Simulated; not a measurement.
# C4H14AlN: relaxing the atoms and harmonic vibrations, part 2 of 2

The task, for C4H14AlN: 4 runs in a chain (relaxing the atoms and harmonic vibrations).

DFT PBE+D4, Gaussian basis def2-SVP, and further levels as typed in the inputs. Earlier steps stand in the parts before.

## (5) Relaxing the atoms: B3LYP+D3(BJ), Gaussian basis def2-SVP

The input, input.yaml:

```yaml
relax:
  f_tol: 0.001
  max_steps: 200
crystal:
  periodic: [false, false, false]
  atoms:
    - { symbol: Al, position_ang: [-0.04248, -0.16377, -0.045508] }
    - { symbol: H, position_ang: [1.001468, 0.96294, -0.497034] }
    - { symbol: H, position_ang: [-1.596532, 0.12097, -0.323554] }
    - { symbol: H, position_ang: [0.463283, -1.67984, -0.17648] }
    - { symbol: C, position_ang: [-0.742819, -1.195606, 2.559673] }
    - { symbol: "N", position_ang: [-0.037637, -0.000955, 2.044521] }
    - { symbol: C, position_ang: [1.361831, -0.012918, 2.518808] }
    - { symbol: C, position_ang: [-0.769794, 1.213763, 2.511699] }
    - { symbol: C, position_ang: [-0.194968, 2.542384, 2.044698] }
    - { symbol: H, position_ang: [-1.7674, -1.212601, 2.163755] }
    - { symbol: H, position_ang: [-0.781072, -1.177, 3.663216] }
    - { symbol: H, position_ang: [-0.222913, -2.101719, 2.224499] }
    - { symbol: H, position_ang: [1.844358, -0.941366, 2.184807] }
    - { symbol: H, position_ang: [1.402126, 0.040294, 3.621526] }
    - { symbol: H, position_ang: [1.912484, 0.832799, 2.090999] }
    - { symbol: H, position_ang: [-1.801154, 1.108737, 2.144639] }
    - { symbol: H, position_ang: [-0.807817, 1.181942, 3.617518] }
    - { symbol: H, position_ang: [0.807854, 2.734584, 2.453894] }
    - { symbol: H, position_ang: [-0.853402, 3.352676, 2.392523] }
    - { symbol: H, position_ang: [-0.134448, 2.59615, 0.94857] }
basis:
  gaussian: { orbitals: def2-SVP }
hamiltonian:
  xc: { name: B3LYP }
  dispersion: d3bj
```

Command:

```
> dft run input.yaml --threads 8 --pin off --max-ram 16384MiB --backend cpu --events-out ev --progress --plain --runs-dir out
```

What it wrote (excerpt; [...] marks lines left out):

```text
Warning: RAYON_NUM_THREADS=8 ignored (pool sized by the plan → 8); use --threads N
[...]
Functional definition: B3LYP
[...]
1778 factors; integrals over basis functions are off by at most 3.5e-4 eV
[...]
mean field -12457.94101951 eV, -457.8208881712 hartree, gradient 1.8e-5 eV, S^2 0.000000; 0 other end points of the search recorded, 0 dependent functions left out
[...]
reference -12457.94131802 eV, -457.8208991414 hartree; 29, 29 occupied and 129, 129 virtual orbitals, 1778 factors
relax step   1: F+E_penalty+E_count = -12458.80213166 eV  Δ(F+E_penalty+E_count) = +0.000e0 eV  max|allowed force component| = 2.631e-3 eV/Å  Δτ_max = 0.0000 Å  (25 SCF iters, accepted)
[...]
relax step   5: F+E_penalty+E_count = -12458.80213876 eV  Δ(F+E_penalty+E_count) = -6.042e-7 eV  max|allowed force component| = 9.304e-4 eV/Å  Δτ_max = 0.0015 Å  (18 SCF iters, accepted)
[...]
Atom 10 at    -0.779032    -1.178123     3.663188 Å, force    -0.000009     0.000035    -0.000054 eV/Å
Atom 11 at    -0.225255    -2.101512     2.221884 Å, force     0.000134     0.000128     0.000026 eV/Å
Atom 12 at     1.842856    -0.943021     2.186755 Å, force    -0.000153     0.000125    -0.000076 eV/Å
Atom 13 at     1.402259     0.042874     3.620994 Å, force     0.000097     0.000025    -0.000017 eV/Å
Atom 14 at     1.913195     0.830776     2.088226 Å, force     0.000035     0.000056     0.000172 eV/Å
Atom 15 at    -1.801182     1.109460     2.143991 Å, force    -0.000041    -0.000113    -0.000037 eV/Å
Atom 16 at    -0.808591     1.181743     3.617294 Å, force    -0.000042    -0.000014    -0.000108 eV/Å
Atom 17 at     0.808228     2.734330     2.454992 Å, force    -0.000025     0.000111     0.000088 eV/Å
Atom 18 at    -0.852709     3.353013     2.393744 Å, force     0.000034    -0.000167     0.000067 eV/Å
Atom 19 at    -0.133789     2.597142     0.949423 Å, force     0.000175    -0.000036    -0.000019 eV/Å
Dipole moment:     0.001797     0.147453     1.103065 e Å
```

Run time: 20 s. Hardware: 8 threads of Intel Xeon Platinum 8488C (Sapphire Rapids), shared host; peak memory 0.52 GiB.

Relaxation path:

| step | E - E(step 1) (eV) | largest force component (eV/Å) |
| --- | --- | --- |
| 1 | 0.0000 | 0.0026 |
| 2 | 0.0000 | 0.0013 |
| 3 | 0.0000 | 0.0005 |
| 4 | 0.0000 | 0.0009 |
| 5 | 0.0000 | 0.0009 |
| 6 | 0.0000 | 0.0006 |

Step 1 is the start.

Before: Bond lengths (14 of 19 bonds, heavy atoms first): Al1–N6 2.096 Å, C5–N6 1.480 Å, N6–C7 1.478 Å, N6–C8 1.493 Å, C8–C9 1.521 Å, Al1–H2 1.601 Å, Al1–H3 1.604 Å, Al1–H4 1.604 Å, C5–H10 1.099 Å, C5–H11 1.104 Å, C5–H12 1.097 Å, C7–H13 1.098 Å, C7–H14 1.105 Å, C7–H15 1.096 Å. Angles (14 of 36 angles, heavy atoms first): Al1–N6–C5 106.5°, Al1–N6–C7 108.8°, Al1–N6–C8 112.0°, C5–N6–C7 109.5°, C5–N6–C8 108.3°, C7–N6–C8 111.7°, N6–C8–C9 115.4°, H2–Al1–N6 103.0°, H3–Al1–N6 99.3°, H4–Al1–N6 98.9°, N6–C5–H10 109.4°, N6–C5–H11 110.5°, N6–C5–H12 109.5°, N6–C7–H13 109.0°.

After: Bond lengths (14 of 19 bonds, heavy atoms first): Al1–N6 2.096 Å, C5–N6 1.480 Å, N6–C7 1.478 Å, N6–C8 1.493 Å, C8–C9 1.521 Å, Al1–H2 1.601 Å, Al1–H3 1.604 Å, Al1–H4 1.603 Å, C5–H10 1.099 Å, C5–H11 1.104 Å, C5–H12 1.097 Å, C7–H13 1.098 Å, C7–H14 1.105 Å, C7–H15 1.096 Å. Angles (14 of 36 angles, heavy atoms first): Al1–N6–C5 106.5°, Al1–N6–C7 108.7°, Al1–N6–C8 112.0°, C5–N6–C7 109.5°, C5–N6–C8 108.3°, C7–N6–C8 111.8°, N6–C8–C9 115.4°, H2–Al1–N6 103.0°, H3–Al1–N6 99.3°, H4–Al1–N6 98.8°, N6–C5–H10 109.4°, N6–C5–H11 110.5°, N6–C5–H12 109.5°, N6–C7–H13 109.0°.

## (6) Harmonic vibrations

It takes the final geometry of step 5.

The input, input.yaml:

```yaml
crystal:
  periodic: [false, false, false]
  atoms:
    - { symbol: Al, position_ang: [-0.04202677, -0.16437866, -0.04576506] }
    - { symbol: H, position_ang: [0.9988539, 0.96507822, -0.49713353] }
    - { symbol: H, position_ang: [-1.59665042, 0.11596361, -0.32447847] }
    - { symbol: H, position_ang: [0.46777972, -1.67908654, -0.17558368] }
    - { symbol: C, position_ang: [-0.74330949, -1.19524197, 2.55953264] }
    - { symbol: "N", position_ang: [-0.03797269, -0.00081144, 2.04432029] }
    - { symbol: C, position_ang: [1.36159206, -0.01310628, 2.51843435] }
    - { symbol: C, position_ang: [-0.76993093, 1.21408307, 2.51150059] }
    - { symbol: C, position_ang: [-0.19453548, 2.54270823, 2.04546732] }
    - { symbol: H, position_ang: [-1.76881185, -1.2104254, 2.16598338] }
    - { symbol: H, position_ang: [-0.7790324, -1.17812254, 3.66318806] }
    - { symbol: H, position_ang: [-0.22525471, -2.10151201, 2.22188445] }
    - { symbol: H, position_ang: [1.84285567, -0.9430214, 2.18675507] }
    - { symbol: H, position_ang: [1.40225887, 0.04287398, 3.62099377] }
    - { symbol: H, position_ang: [1.91319547, 0.83077561, 2.08822648] }
    - { symbol: H, position_ang: [-1.80118195, 1.10946012, 2.14399051] }
    - { symbol: H, position_ang: [-0.80859094, 1.18174306, 3.6172942] }
    - { symbol: H, position_ang: [0.80822767, 2.73433008, 2.45499172] }
    - { symbol: H, position_ang: [-0.85270893, 3.35301267, 2.39374403] }
    - { symbol: H, position_ang: [-0.13378881, 2.5971416, 0.94942286] }
basis:
  gaussian: { orbitals: def2-SVP }
hamiltonian:
  xc: { name: B3LYP }
  dispersion: d3bj
phonons: {}
```

Command:

```
> dft run input.yaml --threads 8 --pin off --max-ram 16384MiB --backend cpu --events-out ev --progress --plain --runs-dir out
```

What it wrote (excerpt; [...] marks lines left out):

```text
Warning: RAYON_NUM_THREADS=8 ignored (pool sized by the plan → 8); use --threads N
[...]
Functional definition: B3LYP
[...]
1778 factors; integrals over basis functions are off by at most 3.5e-4 eV
[...]
mean field -12457.94106962 eV, -457.8208900128 hartree, gradient 1.8e-5 eV, S^2 0.000000; 0 other end points of the search recorded, 0 dependent functions left out
[...]
mean field -12457.94100099 eV, -457.8208874908 hartree, gradient 1.7e-6 eV, S^2 0.000000; 0 other end points of the search recorded, 0 dependent functions left out
[...]
mean field -12457.94100173 eV, -457.8208875178 hartree, gradient 1.8e-6 eV, S^2 0.000000; 0 other end points of the search recorded, 0 dependent functions left out
[...]
mean field -12457.94101846 eV, -457.8208881328 hartree, gradient 8.7e-7 eV, S^2 0.000000; 0 other end points of the search recorded, 0 dependent functions left out
[...]
mean field -12457.94108846 eV, -457.8208907050 hartree, gradient 9.5e-7 eV, S^2 0.000000; 0 other end points of the search recorded, 0 dependent functions left out
[...]
mean field -12457.94105782 eV, -457.8208895791 hartree, gradient 1.3e-6 eV, S^2 0.000000; 0 other end points of the search recorded, 0 dependent functions left out
[...]
mean field -12457.94102879 eV, -457.8208885125 hartree, gradient 1.2e-6 eV, S^2 0.000000; 0 other end points of the search recorded, 0 dependent functions left out
[...]
mean field -12457.94103511 eV, -457.8208887447 hartree, gradient 7.9e-7 eV, S^2 0.000000; 0 other end points of the search recorded, 0 dependent functions left out
[...]
[...]
```

## (7) The output, continued: b-vib

Output, continued (excerpt; [...] marks lines left out):

```text
mean field -12457.94107504 eV, -457.8208902119 hartree, gradient 8.8e-7 eV, S^2 0.000000; 0 other end points of the search recorded, 0 dependent functions left out
[...]
mean field -12457.94101994 eV, -457.8208881872 hartree, gradient 9.9e-7 eV, S^2 0.000000; 0 other end points of the search recorded, 0 dependent functions left out
[...]
mean field -12457.94108665 eV, -457.8208906387 hartree, gradient 1.1e-6 eV, S^2 0.000000; 0 other end points of the search recorded, 0 dependent functions left out
[...]
mean field -12457.94100612 eV, -457.8208876790 hartree, gradient 1.2e-6 eV, S^2 0.000000; 0 other end points of the search recorded, 0 dependent functions left out
[...]
Atom 10 at    -0.779032    -1.178123     3.663188 Å, force    -0.000011     0.000035    -0.000055 eV/Å
Atom 11 at    -0.225255    -2.101512     2.221884 Å, force     0.000132     0.000124     0.000023 eV/Å
Atom 12 at     1.842856    -0.943021     2.186755 Å, force    -0.000151     0.000127    -0.000074 eV/Å
Atom 13 at     1.402259     0.042874     3.620994 Å, force     0.000098     0.000021    -0.000016 eV/Å
Atom 14 at     1.913195     0.830776     2.088226 Å, force     0.000036     0.000055     0.000171 eV/Å
Atom 15 at    -1.801182     1.109460     2.143991 Å, force    -0.000040    -0.000114    -0.000036 eV/Å
Atom 16 at    -0.808591     1.181743     3.617294 Å, force    -0.000037    -0.000014    -0.000109 eV/Å
Atom 17 at     0.808228     2.734330     2.454992 Å, force    -0.000024     0.000114     0.000088 eV/Å
Atom 18 at    -0.852709     3.353013     2.393744 Å, force     0.000035    -0.000167     0.000067 eV/Å
Atom 19 at    -0.133789     2.597142     0.949423 Å, force     0.000173    -0.000039    -0.000018 eV/Å
Dipole moment:     0.001797     0.147453     1.103064 e Å
[...]
```

It took 4 min on 8 threads of Intel Xeon Platinum 8488C (Sapphire Rapids), shared host; peak memory 0.53 GiB.

Harmonic frequencies from the force constants, with rigid motions projected out (i: imaginary):

| mode | cm⁻¹ |
| --- | --- |
| 1 | 74 |
| 2 | 145 |
| 3 | 194 |
| 4 | 216 |
| 5 | 232 |
| 6 | 272 |
| 7 | 285 |
| 8 | 292 |
| 9 | 314 |
| 10 | 420 |
| 11 | 460 |
| 12 | 505 |
| 13 | 543 |
| 14 | 557 |
| 15 | 769 |
| 16 | 777 |
| 17 | 797 |
| 18 | 809 |
| 19 | 827 |
| 20 | 957 |
| 21 | 1034 |
| 22 | 1065 |
| 23 | 1084 |
| 24 | 1117 |
| 25 | 1125 |
| 26 | 1222 |
| 27 | 1232 |
| 28 | 1267 |
| 29 | 1341 |
| 30 | 1390 |
| 31 | 1418 |
| 32 | 1427 |
| 33 | 1453 |
| 34 | 1459 |
| 35 | 1462 |
| 36 | 1472 |
| 37 | 1472 |
| 38 | 1480 |
| 39 | 1489 |
| 40 | 1492 |
| 41 | 1845 |
| 42 | 1850 |
| 43 | 1871 |
| 44 | 3002 |
| 45 | 3017 |
| 46 | 3023 |
| 47 | 3051 |
| 48 | 3103 |
| 49 | 3124 |
| 50 | 3128 |
| 51 | 3131 |
| 52 | 3149 |
| 53 | 3165 |
| 54 | 3173 |

## (8) Summary of results

The summary covers parts 1 to 2.

```
step                                  level  energy above the lowest (eV)  charge  2S+1 typed  ⟨S²⟩  dipole (D)     time
   2        PBE+D4, Gaussian basis def2-SVP                         0.000       0           1  0.00        5.27     25 s
   3        PBE+D4, Gaussian basis def2-SVP                         0.000       0           1  0.00        5.27  2.2 min
   5  B3LYP+D3(BJ), Gaussian basis def2-SVP                         0.000       0           1  0.00        5.35     20 s
   6  B3LYP+D3(BJ), Gaussian basis def2-SVP                         0.000       0           1  0.00        5.35    4 min
```

Energies compare only among runs of one formula, size, charge, level and basis; each such set counts from its lowest member.

```
                     quantity            value
harmonic frequencies (step 3)  73 to 3106 cm⁻¹
   zero-point energy (step 3)         4.548 eV
harmonic frequencies (step 6)  74 to 3173 cm⁻¹
   zero-point energy (step 6)         4.685 eV
```

In words: In step 3 all modes are real: a minimum. In step 6 all modes are real: a minimum.
